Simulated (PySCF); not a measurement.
**[TlBr2]+: forces at shaken geometries**

Aim: move all atoms of relaxed [TlBr2]+ at random and read energies and forces. It is a constructed species; whether it can be made isn't addressed.

The runs use PySCF 2.14.0; BP86, Tl def2-SVP with ECP60, Br def2-SVP; scalar-relativistic core potentials, no spin–orbit coupling.

2 further runs of the same task are left out: 2 for a known fault of the program.

## Step 1: The starting structure

3 atoms, charge 1, spin multiplicity 1.

Bond lengths: Tl1–Br2 2.466 Å, Tl1–Br3 2.466 Å. Angles: Br2–Tl1–Br3 179.9°.

Geometry (Å):

```xyz
3

Tl    0.0000    0.0000    0.2406
Br    2.4665    0.0000    0.2427
Br   -2.4665    0.0000    0.2427
```

Formal oxidation states: Tl +3. An earlier session relaxed this geometry at BP86, Tl def2-SVP with ECP60, Br def2-SVP (singlet, point group D∞h).

Its energy there is -5320.662009 Eh.

## Step 2: Atoms moved at random, σ = 0.1 Å

Contents of run.py (the lines that set the calculation):

```python
mol = gto.M(atom='''
Tl    -0.04249     0.11973     0.29589
Br     2.45856     0.02659     0.40372
Br    -2.41607    -0.14632     0.02633''',
    basis={'Tl': 'def2-SVP', 'Br': 'def2-SVP'},
    ecp={'Tl': 'def2-SVP'},
    charge=1, spin=0)
mf = dft.RKS(mol, xc='B88,P86')
mf.grids.atom_grid = (50, 194)
mf = mf.density_fit()  # fitting sets: Tl def2-universal-JKFIT, Br def2-universal-JKFIT
mf.conv_tol = 1e-08; mf.max_cycle = 55
mf.kernel(dm0)  # dm0: the density of the relaxed state
```

Command:

```sh
$ OMP_NUM_THREADS=2 python run.py
```

Standard output:

```text
init E= -5320.65889616841
  HOMO = -0.479277953808668  LUMO = -0.399496070576603  gap/eV = 2.17098
cycle= 1 E= -5320.65893643262  delta_E= -4.03e-05  |g|= 0.0463  |ddm|= 0.483
  HOMO = -0.463022549068075  LUMO = -0.394374404829925  gap/eV = 1.86801
cycle= 2 E= -5320.653402413  delta_E= 0.00553  |g|= 0.125  |ddm|= 0.304
  HOMO = -0.473535791290625  LUMO = -0.395540112705085  gap/eV = 2.12237
cycle= 3 E= -5320.6599864125  delta_E= -0.00658  |g|= 0.0135  |ddm|= 0.217
  HOMO = -0.473678585672443  LUMO = -0.396057130104289  gap/eV = 2.11219
cycle= 4 E= -5320.66003340284  delta_E= -4.7e-05  |g|= 0.00555  |ddm|= 0.029
  HOMO = -0.473937849438556  LUMO = -0.396022373149798  gap/eV = 2.12019
cycle= 5 E= -5320.66004347668  delta_E= -1.01e-05  |g|= 0.002  |ddm|= 0.012
  HOMO = -0.473818428410966  LUMO = -0.395996701984743  gap/eV = 2.11764
cycle= 6 E= -5320.6600446996  delta_E= -1.22e-06  |g|= 0.000235  |ddm|= 0.00331
  HOMO = -0.47381092028747  LUMO = -0.395997951910786  gap/eV = 2.11740
cycle= 7 E= -5320.6600447166  delta_E= -1.7e-08  |g|= 9.21e-05  |ddm|= 0.000537
  HOMO = -0.47381610800091  LUMO = -0.395997976970499  gap/eV = 2.11754
cycle= 8 E= -5320.66004472089  delta_E= -4.28e-09  |g|= 6.18e-06  |ddm|= 0.000178
  HOMO = -0.473815925284706  LUMO = -0.395997913113845  gap/eV = 2.11754
Extra cycle  E= -5320.66004472085  delta_E= 3.91e-11  |g|= 1.24e-05  |ddm|= 3.32e-05
converged SCF energy = -5320.66004472085
```

It took 2.4 s on 2 threads of Arm Neoverse V2, shared host.

It gives: E = -5320.660045 Eh (+0.053 eV from the relaxed state), HOMO -12.89 eV, LUMO -10.78 eV, Mulliken charge on Tl1 +0.71 e, largest force component 1.394 eV/Å. 

```csv
atom,Fx,Fy,Fz (eV/Å)
Tl1,1.394,-0.102,0.023
Br2,-0.491,0.103,0.031
Br3,-0.903,-0.001,-0.054
```

## Step 3: Atoms moved at random, σ = 0.1 Å

run.py (the lines that set the calculation), as its differences from that of step 2:

```diff
@@ -1,5 +1,5 @@
 mol = gto.M(atom='''
-Tl    -0.04249     0.11973     0.29589
-Br     2.45856     0.02659     0.40372
-Br    -2.41607    -0.14632     0.02633''',
+Tl     0.05288    -0.08863     0.23310
+Br     2.44447     0.07627     0.21650
+Br    -2.49735     0.01236     0.27634''',
     basis={'Tl': 'def2-SVP', 'Br': 'def2-SVP'},
```

Command:

```sh
$ OMP_NUM_THREADS=2 python run.py
```

Standard output:

```text
init E= -5320.65273529878
  HOMO = -0.477952677025786  LUMO = -0.403244497768362  gap/eV = 2.03291
cycle= 1 E= -5320.65521186819  delta_E= -0.00248  |g|= 0.0885  |ddm|= 0.317
  HOMO = -0.446101245589065  LUMO = -0.395128186999004  gap/eV = 1.38705
cycle= 2 E= -5320.62705864026  delta_E= 0.0282  |g|= 0.274  |ddm|= 0.614
  HOMO = -0.470161558598759  LUMO = -0.398492078545239  gap/eV = 1.95023
cycle= 3 E= -5320.65872430038  delta_E= -0.0317  |g|= 0.0259  |ddm|= 0.458
  HOMO = -0.470271153354326  LUMO = -0.398930617290738  gap/eV = 1.94127
cycle= 4 E= -5320.65891288932  delta_E= -0.000189  |g|= 0.0111  |ddm|= 0.0529
  HOMO = -0.471066318389466  LUMO = -0.399021470799454  gap/eV = 1.96044
cycle= 5 E= -5320.65895625995  delta_E= -4.34e-05  |g|= 0.00245  |ddm|= 0.0213
  HOMO = -0.471054263263973  LUMO = -0.399021865195657  gap/eV = 1.96010
cycle= 6 E= -5320.65895789472  delta_E= -1.63e-06  |g|= 0.000649  |ddm|= 0.00461
  HOMO = -0.471017085327493  LUMO = -0.399016072769435  gap/eV = 1.95925
cycle= 7 E= -5320.65895809496  delta_E= -2e-07  |g|= 8.29e-05  |ddm|= 0.00132
  HOMO = -0.471018166492199  LUMO = -0.399013804719146  gap/eV = 1.95934
cycle= 8 E= -5320.65895809808  delta_E= -3.11e-09  |g|= 6.4e-06  |ddm|= 0.000177
  HOMO = -0.471018740217685  LUMO = -0.39901392346048  gap/eV = 1.95935
Extra cycle  E= -5320.65895809806  delta_E= 1.73e-11  |g|= 1.12e-05  |ddm|= 3.21e-05
converged SCF energy = -5320.65895809806
```

Run time: 2.4 s. Hardware: 2 threads of Arm Neoverse V2, shared host.

It gives: E = -5320.658958 Eh (+0.083 eV from the relaxed state), HOMO -12.82 eV, LUMO -10.86 eV, Mulliken charge on Tl1 +0.72 e, largest force component 2.024 eV/Å. 

```csv
atom,Fx,Fy,Fz (eV/Å)
Tl1,-2.024,0.084,0.035
Br2,1.067,0.014,-0.015
Br3,0.956,-0.098,-0.020
```

## Step 4: Atoms moved at random, σ = 0.15 Å

run.py (the lines that set the calculation), as its differences from that of step 3:

```diff
@@ -1,5 +1,5 @@
 mol = gto.M(atom='''
-Tl     0.05288    -0.08863     0.23310
-Br     2.44447     0.07627     0.21650
-Br    -2.49735     0.01236     0.27634''',
+Tl     0.01437     0.06923     0.31307
+Br     2.54984    -0.17870     0.27133
+Br    -2.56421     0.10946     0.14155''',
     basis={'Tl': 'def2-SVP', 'Br': 'def2-SVP'},
```

Command:

```sh
$ OMP_NUM_THREADS=2 python run.py
```

Standard output:

```text
init E= -5320.56673916162
  HOMO = -0.498336799604416  LUMO = -0.442988784125747  gap/eV = 1.50610
cycle= 1 E= -5320.65628449956  delta_E= -0.0895  |g|= 0.0696  |ddm|= 0.43
  HOMO = -0.463250214662221  LUMO = -0.408618061252947  gap/eV = 1.48662
cycle= 2 E= -5320.65252355862  delta_E= 0.00376  |g|= 0.12  |ddm|= 0.342
  HOMO = -0.467298872339085  LUMO = -0.41233907603758  gap/eV = 1.49553
cycle= 3 E= -5320.65731644968  delta_E= -0.00479  |g|= 0.0479  |ddm|= 0.255
  HOMO = -0.468634734620204  LUMO = -0.413865951806626  gap/eV = 1.49033
cycle= 4 E= -5320.65812694053  delta_E= -0.00081  |g|= 0.0152  |ddm|= 0.0956
  HOMO = -0.470068425182577  LUMO = -0.414429229516951  gap/eV = 1.51402
cycle= 5 E= -5320.65822303575  delta_E= -9.61e-05  |g|= 0.00409  |ddm|= 0.0326
  HOMO = -0.469994985651059  LUMO = -0.414491560766307  gap/eV = 1.51033
cycle= 6 E= -5320.65822758853  delta_E= -4.55e-06  |g|= 0.000355  |ddm|= 0.00602
  HOMO = -0.469982219252177  LUMO = -0.414500408388627  gap/eV = 1.50974
cycle= 7 E= -5320.65822764753  delta_E= -5.9e-08  |g|= 7.65e-05  |ddm|= 0.000906
  HOMO = -0.469987808028034  LUMO = -0.414502440405922  gap/eV = 1.50983
cycle= 8 E= -5320.65822765015  delta_E= -2.62e-09  |g|= 1.86e-05  |ddm|= 0.000163
  HOMO = -0.469988138822918  LUMO = -0.414502869326991  gap/eV = 1.50983
Extra cycle  E= -5320.65822764916  delta_E= 9.9e-10  |g|= 5.06e-05  |ddm|= 0.000119
converged SCF energy = -5320.65822764916
```

Wall time 2.3 s (2 threads of Arm Neoverse V2, shared host).

Result: E = -5320.658228 Eh (+0.103 eV from the relaxed state), HOMO -12.79 eV, LUMO -11.28 eV, Mulliken charge on Tl1 +0.75 e, largest force component 1.039 eV/Å. 

```csv
atom,Fx,Fy,Fz (eV/Å)
Tl1,-0.333,-0.140,-0.157
Br2,-0.706,0.111,0.051
Br3,1.039,0.029,0.106
```

## Step 5: Results

| σ (Å) | energy rise (eV) | harmonic estimate −½ F·u (eV) | largest force component (eV/Å) |
| --- | --- | --- | --- |
| 0.1 | 0.053 | 0.046 | 1.39 |
| 0.1 | 0.083 | 0.084 | 2.02 |
| 0.15 | 0.103 | 0.106 | 1.04 |

Every displacement raises the energy. For a harmonic well the rise equals −½ F·u; the two differ by at most 14 % here (a move with σ = 0.1 Å), from anharmonicity, the grid and the small forces left at the relaxed point. These are double-zeta-type bases without diffuse functions. Spin–orbit coupling is left out.
